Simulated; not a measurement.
**TbCl: from a guess to a relaxed structure**

Aim: relax a trial structure of TbCl and see where it ends.

Method: DFT PBE, scalar-relativistic, plane waves, PAW; 4f electrons in the core of a trivalent norm-conserving potential.

**1. The starting structure**

It takes space group I4/mmm (No. 139, tetragonal). Conventional cell: a = 4.255 Å, b = 4.255 Å, c = 5.946 Å, α = 90.00°, β = 90.00°, γ = 90.00°. Tb (site symmetry 4/mmm) has 6 Cl at 2.97 to 3.01 Å in its first shell of neighbours. Cl (site symmetry 4/mmm) is surrounded by 6 Tb at 2.97 to 3.01 Å.

As a file:

```cif
data_structure
_symmetry_space_group_name_H-M 'I4/mmm'
_symmetry_Int_Tables_number 139
_cell_length_a 4.2554
_cell_length_b 4.2554
_cell_length_c 5.9464
_cell_angle_alpha 90.000
_cell_angle_beta 90.000
_cell_angle_gamma 90.000
_cell_volume 107.68
loop_
_atom_site_label
_atom_site_type_symbol
_atom_site_symmetry_multiplicity
_atom_site_Wyckoff_symbol
_atom_site_fract_x
_atom_site_fract_y
_atom_site_fract_z
_atom_site_occupancy
Tb1 Tb 2 b 0.00000 0.00000 0.50000 1
Cl1 Cl 2 a 0.00000 0.00000 0.00000 1
```

Recipe of the guess: species swapped into a database cell of CoO (I4/mmm, No. 139), with Cl on the Co sites and Tb on the O sites. The dimensions are guesses.

**2. A first look at the guess**

Input file input.yaml:

```yaml
crystal:
  lattice:
    - [-2.12770986, 2.12770986, 2.97321712]
    - [2.12770986, -2.12770986, 2.97321712]
    - [2.12770986, 2.12770986, -2.97321712]
  atoms:
    - { symbol: Tb, position: [0.5, 0.5, 0.0] }
    - { symbol: Cl, position: [0.0, 0.0, 0.0] }
basis:
  ecutwfc: 690
kpoints:
  mp_grid: { grid: [6, 6, 6] }
hamiltonian:
  xc: pbe
  pseudopotentials:
    kind: paw
    paw: { Tb: "pseudopotentials/pbe/nc/lanthanide_3plus/Tb.nc.paw" }
scf:
  occupations: { method: gaussian, width: 0.1 }
  lower_state_search: "off"
output:
  forces: true
  stress: true
  eigenvalues: true
```

Run with:

```sh
$ dft run input.yaml --threads 1 --pin off --max-ram 2560MiB --backend cpu --events-out ev --progress --plain --runs-dir out
```

Log, cut to the lines that bear on the results:

```text
Warning: RAYON_NUM_THREADS=1 ignored (pool sized by the plan → 1); use --threads N
Tb: read from a norm-conserving record beside PAW files; such a site has no one-centre terms, and under a hybrid no exact exchange with its core (scaled_semilocal), whatever hamiltonian.pseudopotentials.frozen_core_exchange says
[...]
Pseudopotentials: kind: paw
Pseudopotential: Tb, nc, valence charge 11, recommended cutoff 680.284656 eV (normal), <dir>
Pseudopotential: Cl, paw, valence charge 7, recommended cutoff 420 eV (normal), Cl.paw
Functional definition: PBE
[...]
Crystal: 2 atoms, lattice volume = 53.841 Å³
Basis set: ecut = 690 eV, 2205 PW (Γ), exchange–correlation on 80×80×80 points (8 copies of the dense FFT grid, shifted against one another)
Bands: 13, of which v1, the nominal top of the filled ones, is band 9 counted from 1 (8 counted from 0)
Symmetry: 16 space group operations
Space group: I4/mmm (ITA 139), of the structure as read, at distance tolerance 3.8e-5 Å
k-points: 30 of 216
[...]
SCF iter   1: F=—  HF=-2241.725140 eV  |F-HF|=—  |Δ(HF+E_count)|=         —  Δρ=1.26e-2  dr2=1.10e-1  ethr=3.10e-3  ⟨swp⟩=6.9  Hψ=2259  notcnv=0
[...]
SCF iter   6: F=-2241.712073 eV  HF=-2241.712073 eV  |F-HF|=1.95e-8  |Δ(HF+E_count)|=   1.29e-7  Δρ=8.44e-6  dr2=3.42e-8  ethr=5.56e-10  ⟨swp⟩=8.4  Hψ=2342  notcnv=0
[...]
SCF converged after 6 iterations
Free energy (F): -2241.712073 eV
[...]
E sigma→0 (E₀):  -2241.703889 eV
Entropy (-TS):   -0.016369 eV (-8.185 meV/atom)
Fermi energy:    10.107154 eV
[...]
--- Forces (eV/Å), atoms counted from 1 ---
  atom   1  Tb    -0.00000000     0.00000000     0.00000000
  atom   2  Cl     0.00000000    -0.00000000     0.00000000
[...]
--- Stress (GPa, compression-positive) ---
       -5.572510       0.000000      -0.000000
        0.000000      -5.572510      -0.000000
        0.000000      -0.000000      -5.846693
  P = ⅓ Tr σ = -5.6639 GPa (-56.639 kbar)
--- Band table (eV; the first three rows and the last of 30) ---
  k-point 0: bands = ["-37.5526", "-14.1656", "-14.1656", "-14.1650", "-8.3846", "3.9565", "3.9652", "3.9652", "8.0141", "9.7743", "9.7743", "9.8695", "10.4968"]
[...]
```

It took 4.8 s on 1 thread of Intel Xeon at 2.50GHz (Skylake/Cascade Lake), shared host; peak memory 0.36 GiB.

From the probe: pressure -5.7 GPa, largest force 0.00 eV/Å, gap on this mesh none (metal). A cheap, loose relaxation comes first.

**3. Coarse relaxation**

Changes to input.yaml since step 2:

```diff
@@ -24 +24,6 @@
   eigenvalues: true
+relax:
+  adjacent_minimum: "off"
+  f_tol: 0.04
+  max_steps: 70
+  cell: { stress_tol: 0.4 }
```

Run with:

```sh
$ dft run input.yaml --threads 1 --pin off --max-ram 2560MiB --backend cpu --events-out ev --progress --plain --runs-dir out
```

Log:

```text
Warning: RAYON_NUM_THREADS=1 ignored (pool sized by the plan → 1); use --threads N
Tb: read from a norm-conserving record beside PAW files; such a site has no one-centre terms, and under a hybrid no exact exchange with its core (scaled_semilocal), whatever hamiltonian.pseudopotentials.frozen_core_exchange says
Engine: dft, x86_64-unknown-linux-gnu
[... 4 set-up lines as earlier in the session ...]
  parameter kappa = 0.804
  parameter beta = 0.06672455060314922
  exchange = pbe_x(kappa = kappa, mu = beta*pi^2/3)
  correlation = pbe_c(beta = beta)
Crystal: 2 atoms, lattice volume = 53.841 Å³
Basis set: ecut = 690 eV, 2205 PW (Γ), exchange–correlation on 80×80×80 points (8 copies of the dense FFT grid, shifted against one another)
Bands: 13, of which v1, the nominal top of the filled ones, is band 9 counted from 1 (8 counted from 0)
[... 2 set-up lines as earlier in the session ...]
k-points: 30 of 216
Non-local potential: Tb, projectors of the file, l = 0: 2, l = 1: 2, l = 2: 2, l = 3: 1
Non-local potential: Cl, projectors of the file, l = 0: 2, l = 1: 2, l = 2: 2
PAW form: soft (Blöchl's): semilocal exchange-correlation on the pseudo side does not see the compensation charge
PAW one-centre angular grid: Cl, 110 points (default); XC on 64 Gauss nodes
Initial density: superposition of atomic densities (chi_scale 0.1, normalization cell)
Initial wavefunctions: pseudopotential atomic-orbital guess
Functional: x = pbe(κ = 0.804, μ = 0.2195149727645171), c = pbe(β = 0.06672455060314922)
SCF iter   1: F=—  HF=-2241.725140 eV  |F-HF|=—  |Δ(HF+E_count)|=         —  Δρ=1.26e-2  dr2=1.10e-1  ethr=3.10e-3  ⟨swp⟩=6.9  Hψ=2259  notcnv=0
preconditioner: auto → Kerker (q_TF=auto, 2.273 Å⁻¹)  [metal: Δε(μ)=0.044 eV  Ē_g=7.045 eV  σ=0.100 eV  W_gap=0.24  n_scr=14 (ndim 8)  ℏωp=14.3 eV  f_vac=0.000  D(μ)=2.32/eV (n_scr^D=14)]
SCF iter   2: F=—  HF=-2241.711875 eV  |F-HF|=—  |Δ(HF+E_count)|=   1.33e-2  Δρ=7.46e-3  dr2=3.30e-2  ethr=6.09e-4  ⟨swp⟩=2.0  Hψ=707  notcnv=0  defer=1
SCF iter   3: F=—  HF=-2241.711785 eV  |F-HF|=—  |Δ(HF+E_count)|=   8.98e-5  Δρ=1.54e-3  dr2=1.48e-3  ethr=1.84e-4  ⟨swp⟩=2.6  Hψ=697  notcnv=0  defer=1
SCF iter   4: F=—  HF=-2241.712070 eV  |F-HF|=—  |Δ(HF+E_count)|=   2.84e-4  Δρ=2.31e-4  dr2=2.25e-5  ethr=8.21e-6  ⟨swp⟩=2.9  Hψ=661  notcnv=0  defer=1
SCF iter   5: F=—  HF=-2241.712073 eV  |F-HF|=—  |Δ(HF+E_count)|=   3.22e-6  Δρ=3.95e-5  dr2=1.11e-6  ethr=1.25e-7  ⟨swp⟩=3.1  Hψ=666  notcnv=0  defer=1
SCF iter   6: F=-2241.712073 eV  HF=-2241.712073 eV  |F-HF|=1.95e-8  |Δ(HF+E_count)|=   1.29e-7  Δρ=8.44e-6  dr2=3.42e-8  ethr=5.56e-10  ⟨swp⟩=8.4  Hψ=2342  notcnv=0
SCF 1 converged in 6 iterations: F = -2241.712073 eV  dr2 = 3.42e-8
relax step   1: F+E_penalty+E_count = -2241.71207309 eV  Δ(F+E_penalty+E_count) = +0.000e0 eV  max|allowed force component| = 9.861e-32 eV/Å  Δτ_max = 0.0000 Å  P = -5.664 GPa  Ω = 53.841 Å³  (6 SCF iters, dr2 threshold 1.00e-7 eV, accepted)
Crystal: 2 atoms, lattice volume = 46.369 Å³
Basis set: ecut = 690 eV, 1909 PW (Γ), exchange–correlation on 80×80×80 points (8 copies of the dense FFT grid, shifted against one another)
Initial density: handed on by an earlier stage of this run
Initial wavefunctions: those handed on with the density
iter 1 solved again at ethr=1.86e-4 eV; its pass at ethr=3.10e-3 eV (dr2=3.35e-2 eV) is discarded
SCF iter   1: F=—  HF=-2241.947662 eV  |F-HF|=—  |Δ(HF+E_count)|=         —  Δρ=6.80e-3  dr2=3.37e-2  ethr=1.86e-4  ⟨swp⟩=1.6  Hψ=3030  notcnv=0
preconditioner: auto → Kerker (q_TF=auto, 2.330 Å⁻¹)  [metal: Δε(μ)=0.071 eV  Ē_g=7.475 eV  σ=0.100 eV  W_gap=0.38  n_scr=14 (ndim 8)  ℏωp=15.4 eV  f_vac=0.000  D(μ)=2.68/eV (n_scr^D=26)]
SCF iter   2: F=—  HF=-2241.939808 eV  |F-HF|=—  |Δ(HF+E_count)|=   7.85e-3  Δρ=3.29e-3  dr2=8.01e-3  ethr=1.86e-4  ⟨swp⟩=2.5  Hψ=514  notcnv=0
SCF iter   3: F=—  HF=-2241.937799 eV  |F-HF|=—  |Δ(HF+E_count)|=   2.01e-3  Δρ=8.83e-4  dr2=4.43e-4  ethr=4.45e-5  ⟨swp⟩=2.4  Hψ=536  notcnv=0
SCF iter   4: F=—  HF=-2241.937775 eV  |F-HF|=—  |Δ(HF+E_count)|=   2.44e-5  Δρ=1.35e-4  dr2=6.12e-6  ethr=2.46e-6  ⟨swp⟩=2.3  Hψ=644  notcnv=0
SCF iter   5: F=—  HF=-2241.937776 eV  |F-HF|=—  |Δ(HF+E_count)|=   1.66e-6  Δρ=2.84e-5  dr2=4.48e-7  ethr=3.40e-8  ⟨swp⟩=3.1  Hψ=660  notcnv=0
SCF iter   6: F=-2241.937776 eV  HF=-2241.937776 eV  |F-HF|=1.02e-8  |Δ(HF+E_count)|=   2.43e-8  Δρ=9.31e-6  dr2=3.64e-8  ethr=1.11e-9  ⟨swp⟩=7.1  Hψ=2112  notcnv=0
SCF 2 converged in 6 iterations: F = -2241.937776 eV  dr2 = 3.64e-8
relax step   2: F+E_penalty+E_count = -2241.93777637 eV  Δ(F+E_penalty+E_count) = -2.257e-1 eV  max|allowed force component| = 3.451e-30 eV/Å  Δτ_max = 0.0000 Å  P = -2.607 GPa  Ω = 46.369 Å³  energy of the carried Pulay correction = +2.231e-4 eV  (6 SCF iters, dr2 threshold 2.00e-7 eV, accepted)
Crystal: 2 atoms, lattice volume = 41.479 Å³
Basis set: ecut = 690 eV, 1719 PW (Γ), exchange–correlation on 80×80×80 points (8 copies of the dense FFT grid, shifted against one another)
iter 1 solved again at ethr=2.90e-5 eV; its pass at ethr=3.10e-3 eV (dr2=5.23e-3 eV) is discarded
SCF iter   1: F=—  HF=-2241.931696 eV  |F-HF|=—  |Δ(HF+E_count)|=         —  Δρ=3.19e-3  dr2=5.39e-3  ethr=2.90e-5  ⟨swp⟩=2.1  Hψ=3150  notcnv=0
preconditioner: auto → Kerker (q_TF=auto, 2.374 Å⁻¹)  [metal: Δε(μ)=0.069 eV  Ē_g=8.169 eV  σ=0.100 eV  W_gap=0.37  n_scr=14 (ndim 8)  ℏωp=16.3 eV  f_vac=0.000  D(μ)=2.52/eV (n_scr^D=26)]
SCF iter   2: F=—  HF=-2241.930679 eV  |F-HF|=—  |Δ(HF+E_count)|=   1.02e-3  Δρ=1.64e-3  dr2=1.36e-3  ethr=2.90e-5  ⟨swp⟩=2.2  Hψ=468  notcnv=0
SCF iter   3: F=—  HF=-2241.930511 eV  |F-HF|=—  |Δ(HF+E_count)|=   1.68e-4  Δρ=4.08e-4  dr2=6.98e-5  ethr=7.55e-6  ⟨swp⟩=2.3  Hψ=541  notcnv=0
SCF iter   4: F=—  HF=-2241.930512 eV  |F-HF|=—  |Δ(HF+E_count)|=   8.55e-7  Δρ=6.87e-5  dr2=1.73e-6  ethr=3.88e-7  ⟨swp⟩=2.3  Hψ=651  notcnv=0
SCF iter   5: F=-2241.930512 eV  HF=-2241.930512 eV  |F-HF|=8.29e-8  |Δ(HF+E_count)|=   1.25e-7  Δρ=1.66e-5  dr2=1.66e-7  ethr=1.11e-9  ⟨swp⟩=8.0  Hψ=2233  notcnv=0
SCF 3 converged in 5 iterations: F = -2241.930512 eV  dr2 = 1.66e-7
relax step   3: F+E_penalty+E_count = -2241.93051156 eV  Δ(F+E_penalty+E_count) = +7.265e-3 eV  max|allowed force component| = 1.183e-29 eV/Å  Δτ_max = 0.0000 Å  P = +3.970 GPa  Ω = 41.479 Å³  energy of the carried Pulay correction = +3.882e-4 eV  (5 SCF iters, dr2 threshold 2.00e-7 eV, rejected (line search))
Crystal: 2 atoms, lattice volume = 44.293 Å³
Basis set: ecut = 690 eV, 1835 PW (Γ), exchange–correlation on 80×80×80 points (8 copies of the dense FFT grid, shifted against one another)
iter 1 solved again at ethr=9.30e-6 eV; its pass at ethr=3.10e-3 eV (dr2=1.67e-3 eV) is discarded
SCF iter   1: F=—  HF=-2241.959616 eV  |F-HF|=—  |Δ(HF+E_count)|=         —  Δρ=1.70e-3  dr2=1.65e-3  ethr=9.30e-6  ⟨swp⟩=2.6  Hψ=3281  notcnv=0
preconditioner: auto → Kerker (q_TF=auto, 2.348 Å⁻¹)  [metal: Δε(μ)=0.073 eV  Ē_g=7.900 eV  σ=0.100 eV  W_gap=0.39  n_scr=14 (ndim 8)  ℏωp=15.8 eV  f_vac=0.000  D(μ)=2.57/eV (n_scr^D=26)]
SCF iter   2: F=—  HF=-2241.959321 eV  |F-HF|=—  |Δ(HF+E_count)|=   2.95e-4  Δρ=8.97e-4  dr2=4.51e-4  ethr=9.18e-6  ⟨swp⟩=2.1  Hψ=479  notcnv=0
SCF iter   3: F=—  HF=-2241.959260 eV  |F-HF|=—  |Δ(HF+E_count)|=   6.04e-5  Δρ=2.15e-4  dr2=2.50e-5  ethr=2.50e-6  ⟨swp⟩=2.3  Hψ=534  notcnv=0
SCF iter   4: F=—  HF=-2241.959262 eV  |F-HF|=—  |Δ(HF+E_count)|=   1.64e-6  Δρ=3.32e-5  dr2=4.58e-7  ethr=1.39e-7  ⟨swp⟩=2.3  Hψ=643  notcnv=0
SCF iter   5: F=—  HF=-2241.959264 eV  |F-HF|=—  |Δ(HF+E_count)|=   1.90e-6  Δρ=7.63e-6  dr2=2.87e-8  ethr=2.55e-9  ⟨swp⟩=2.5  Hψ=537  notcnv=0
SCF iter   6: F=—  HF=-2241.959264 eV  |F-HF|=—  |Δ(HF+E_count)|=   4.31e-9  Δρ=2.00e-6  dr2=1.43e-9  ethr=1.60e-10  ⟨swp⟩=2.7  Hψ=660  notcnv=0
SCF iter   7: F=-2241.959264 eV  HF=-2241.959264 eV  |F-HF|=1.46e-11  |Δ(HF+E_count)|=  7.54e-10  Δρ=2.30e-7  dr2=1.29e-11  ethr=7.11e-12  ⟨swp⟩=5.1  Hψ=1421  notcnv=0
SCF 4 converged in 7 iterations: F = -2241.959264 eV  dr2 = 1.29e-11
relax step   4: F+E_penalty+E_count = -2241.95926398 eV  Δ(F+E_penalty+E_count) = -2.149e-2 eV  max|allowed force component| = 1.341e-28 eV/Å  Δτ_max = 0.0000 Å  P = -0.557 GPa  Ω = 44.293 Å³  energy of the carried Pulay correction = +2.912e-4 eV  (7 SCF iters, accepted)
Crystal: 2 atoms, lattice volume = 43.733 Å³
Basis set: ecut = 690 eV, 1811 PW (Γ), exchange–correlation on 80×80×80 points (8 copies of the dense FFT grid, shifted against one another)
iter 1 solved again at ethr=4.92e-7 eV; its pass at ethr=3.10e-3 eV (dr2=8.86e-5 eV) is discarded
SCF iter   1: F=—  HF=-2241.960201 eV  |F-HF|=—  |Δ(HF+E_count)|=         —  Δρ=4.21e-4  dr2=7.79e-5  ethr=4.92e-7  ⟨swp⟩=3.1  Hψ=3200  notcnv=0
preconditioner: auto → Kerker (q_TF=auto, 2.353 Å⁻¹)  [metal: Δε(μ)=0.052 eV  Ē_g=7.936 eV  σ=0.100 eV  W_gap=0.27  n_scr=14 (ndim 8)  ℏωp=15.9 eV  f_vac=0.000  D(μ)=2.37/eV (n_scr^D=14)]
SCF iter   2: F=—  HF=-2241.960187 eV  |F-HF|=—  |Δ(HF+E_count)|=   1.47e-5  Δρ=2.21e-4  dr2=2.01e-5  ethr=4.33e-7  ⟨swp⟩=2.2  Hψ=498  notcnv=0
SCF iter   3: F=—  HF=-2241.960184 eV  |F-HF|=—  |Δ(HF+E_count)|=   2.78e-6  Δρ=4.32e-5  dr2=7.16e-7  ethr=1.12e-7  ⟨swp⟩=2.4  Hψ=541  notcnv=0
SCF iter   4: F=-2241.960184 eV  HF=-2241.960184 eV  |F-HF|=9.38e-10  |Δ(HF+E_count)|=   1.01e-7  Δρ=6.76e-6  dr2=2.12e-8  ethr=1.11e-9  ⟨swp⟩=6.8  Hψ=2085  notcnv=0
SCF 5 converged in 4 iterations: F = -2241.960184 eV  dr2 = 2.12e-8
relax step   5: F+E_penalty+E_count = -2241.96018382 eV  Δ(F+E_penalty+E_count) = -9.198e-4 eV  max|allowed force component| = 1.874e-30 eV/Å  Δτ_max = 0.0000 Å  P = +0.176 GPa  Ω = 43.733 Å³  energy of the carried Pulay correction = +3.100e-4 eV  (4 SCF iters, dr2 threshold 2.00e-7 eV, accepted)
Basis set: ecut = 690 eV, 1811 PW (Γ), exchange–correlation on 72×72×72 points (8 copies of the dense FFT grid, shifted against one another)
Initial wavefunctions: pseudopotential atomic-orbital guess (no wavefunctions were taken with the density)
iter 1 solved again at ethr=6.44e-7 eV; its pass at ethr=3.10e-3 eV (dr2=1.16e-4 eV) is discarded
SCF iter   1: F=—  HF=-2241.960050 eV  |F-HF|=—  |Δ(HF+E_count)|=         —  Δρ=3.05e-5  dr2=4.38e-8  ethr=6.44e-7  ⟨swp⟩=3.9  Hψ=3632  notcnv=0
eigensolver tolerance schedule: the retry pair's looser diagonalisation over-reported the residual by 2645.32 of it (diagonalisation noise at 1.22 of the residual, at the tolerance the schedule requests for it); recorded, not acted on — ethr = c·dr2/N_el stays at c = 1.0e-1
preconditioner: auto → Kerker (q_TF=auto, 2.353 Å⁻¹)  [metal: Δε(μ)=0.051 eV  Ē_g=7.941 eV  σ=0.100 eV  W_gap=0.27  n_scr=14 (ndim 8)  ℏωp=15.9 eV  f_vac=0.000  D(μ)=2.38/eV (n_scr^D=14)]
SCF iter   2: F=—  HF=-2241.960047 eV  |F-HF|=—  |Δ(HF+E_count)|=   2.86e-6  Δρ=1.63e-5  dr2=1.59e-8  ethr=2.43e-10  ⟨swp⟩=3.4  Hψ=826  notcnv=0
SCF iter   3: F=—  HF=-2241.960047 eV  |F-HF|=—  |Δ(HF+E_count)|=   1.02e-7  Δρ=1.90e-6  dr2=1.90e-9  ethr=8.84e-11  ⟨swp⟩=2.2  Hψ=637  notcnv=0
SCF iter   4: F=-2241.960047 eV  HF=-2241.960047 eV  |F-HF|=1.76e-10  |Δ(HF+E_count)|=  4.17e-10  Δρ=1.28e-6  dr2=4.12e-10  ethr=7.11e-12  ⟨swp⟩=6.0  Hψ=1756  notcnv=0
SCF 6 converged in 4 iterations: F = -2241.960047 eV  dr2 = 4.12e-10
relax step   6: F+E_penalty+E_count = -2241.96004714 eV  Δ(F+E_penalty+E_count) = +1.367e-4 eV  max|allowed force component| = 5.916e-31 eV/Å  Δτ_max = 0.0000 Å  P = +0.174 GPa  Ω = 43.733 Å³  stress off target by 3.77e-1 GPa  SCF on the basis re-selected at this cell (its energy is not comparable with the rows above)  (4 SCF iters)
basis re-selected at this cell: Δ(F+E_penalty+E_count) = +1.367e-4 eV, ΔP = -0.002 GPa vs the last step (what re-selecting the basis moved, of the pressure what is left beyond the Pulay correction that the steps carried, after the strain that the cell walked since its last selection, with what the two solves' SCF thresholds leave and, on support functions, any second-order correction that the steps lacked; it is no measure of the basis error at this ecutwfc). The dense FFT grid was sized anew with the basis: this SCF ran on 36×36×36 points, the steps before it on 40×40×40, so part of this shift can come from that change (see relax.cell in the input reference). This SCF's stress stands 3.77e-1 GPa from its target on what of the cell is left free (relax.cell.stress_tol is 4.00e-1 GPa) and its largest allowed force component is 5.92e-31 eV/Å (relax.f_tol is 4.00e-2 eV/Å): within both
SCF converged after 4 iterations
Free energy (F): -2241.960047 eV
Harris-Foulkes:  -2241.960047 eV  (|F-HF|=1.76e-10)
Internal energy: -2241.948160 eV  (E = F + TS)
E sigma→0 (E₀):  -2241.954103 eV
Entropy (-TS):   -0.011888 eV (-5.944 meV/atom)
Fermi energy:    12.905667 eV
--- Per-component energies (eV) ---
  E_band       = -91.803700
  E_kinetic    = 446.870928
  E_local      = -655.655552  (includes V_loc(G=0)·N_el)
  E_nonlocal   = 59.785222
  E_hartree    = 188.138444
  E_xc         = -402.310063
  E_vxc        = -322.097631  (∫ρ·V_xc dr)
  E_paw        = -659.355663  (= ΣΔE_a)
  E_vpaw       = 3.016865  (= ΣTr[D̂ρ^β])
  E_aug_tail   = 0.000007  (compensation charges beyond the density's cutoff)
  E_ewald      = -1219.421482
  E_smearing   = -0.011888  (= −TS)
  E_closure    = -0.000000  (closes the sum)
  Σ components = -2241.960047   (vs F -2241.960047, Δ=0.00e0)
--- Forces (eV/Å), atoms counted from 1 ---
  atom   1  Tb    -0.00000000     0.00000000     0.00000000
  atom   2  Cl     0.00000000     0.00000000     0.00000000
  max |Σ_I F_I| component: 5.92e-31 eV/Å
--- Stress (GPa, compression-positive) ---
        0.072294      -0.000000       0.000000
       -0.000000       0.072294      -0.000000
        0.000000       0.000000       0.376722
  P = ⅓ Tr σ = 0.1738 GPa (1.738 kbar)
--- Band table (eV; the first three rows and the last of 30) ---
  k-point 0: bands = ["-34.2545", "-10.9215", "-10.9121", "-10.9121", "-6.5239", "6.2316", "6.2316", "6.2408", "11.4162", "12.2022", "12.2022", "12.2849", "13.0901"]
  k-point 1: bands = ["-34.2484", "-11.0505", "-10.9533", "-10.9421", "-6.2810", "5.1276", "6.0742", "6.0816", "11.4930", "12.2993", "13.2805", "13.3549", "13.3888"]
  k-point 2: bands = ["-34.2362", "-11.2023", "-11.0167", "-11.0020", "-6.1561", "4.7223", "5.9179", "5.9236", "10.4872", "13.5646", "14.0113", "15.5376", "15.5618"]
  k-point 29: bands = ["-34.2295", "-11.2375", "-11.0403", "-11.0403", "-6.2639", "5.1841", "5.8833", "5.8833", "10.0958", "14.4096", "14.4976", "15.9384", "16.4068"]
--- Relaxed structure (5 steps of the walk, 4 accepted, 1 SCFs on fresh bases) ---
  F+E_penalty+E_count = -2241.96004714 eV   max|allowed force component| = 5.916e-31 eV/Å   (the final SCF, on the basis selected at the relaxed cell)
  cell:  # Å, volume = 43.7326 Å³
    - [-1.982632214062782, 1.982632214062782, 2.7813822448608883]
    - [1.982632214062782, -1.982632214062782, 2.7813822448608883]
    - [1.982632214062782, 1.982632214062782, -2.7813822448608883]
  atoms:
    - { symbol: Tb, position: [0.5, 0.5, 5.0966146501416e-35] }
    - { symbol: Cl, position: [3.248286686293503e-35, 1.0207305182192226e-35, -2.2275561680742802e-35] }
```

Run time: 34 s. Hardware: 1 thread of Intel Xeon at 2.50GHz (Skylake/Cascade Lake), shared host; peak memory 0.38 GiB.

Relaxation path:

```csv
step,E - E(step 1) (eV/cell),largest force component (eV/Å),pressure (GPa),volume (Å³)
1,0.0000,0.0000,-5.66,53.84
2,-0.2257,0.0000,-2.61,46.37
3,-0.2184,0.0000,3.97,41.48
4,-0.2472,0.0000,-0.56,44.29
5,-0.2481,0.0000,0.18,43.73
6,-0.2480,0.0000,0.17,43.73
```

Step 1 is the start. Step 6 repeats the geometry before it on a plane-wave basis chosen anew for that cell, so its energy need not be comparable with the rows above. Step 3 was tried and not accepted.

Lengths and angles in the start's conventional setting:

|  | before | after | change |
| --- | --- | --- | --- |
| a (Å) | 4.255 | 3.965 | -6.8 % |
| b (Å) | 4.255 | 3.965 | -6.8 % |
| c (Å) | 5.946 | 5.563 | -6.5 % |
| volume (Å³/atom) | 26.92 | 21.87 | -18.8 % |
| shortest distance (Å) | 2.973 | 2.781 | -6.5 % |
| space group (0.01 Å) | I4/mmm | I4/mmm | same |

Forces and stress were held to the start's 16 operations: a distortion of lower symmetry was not tested.

[end of part 1 of 2]
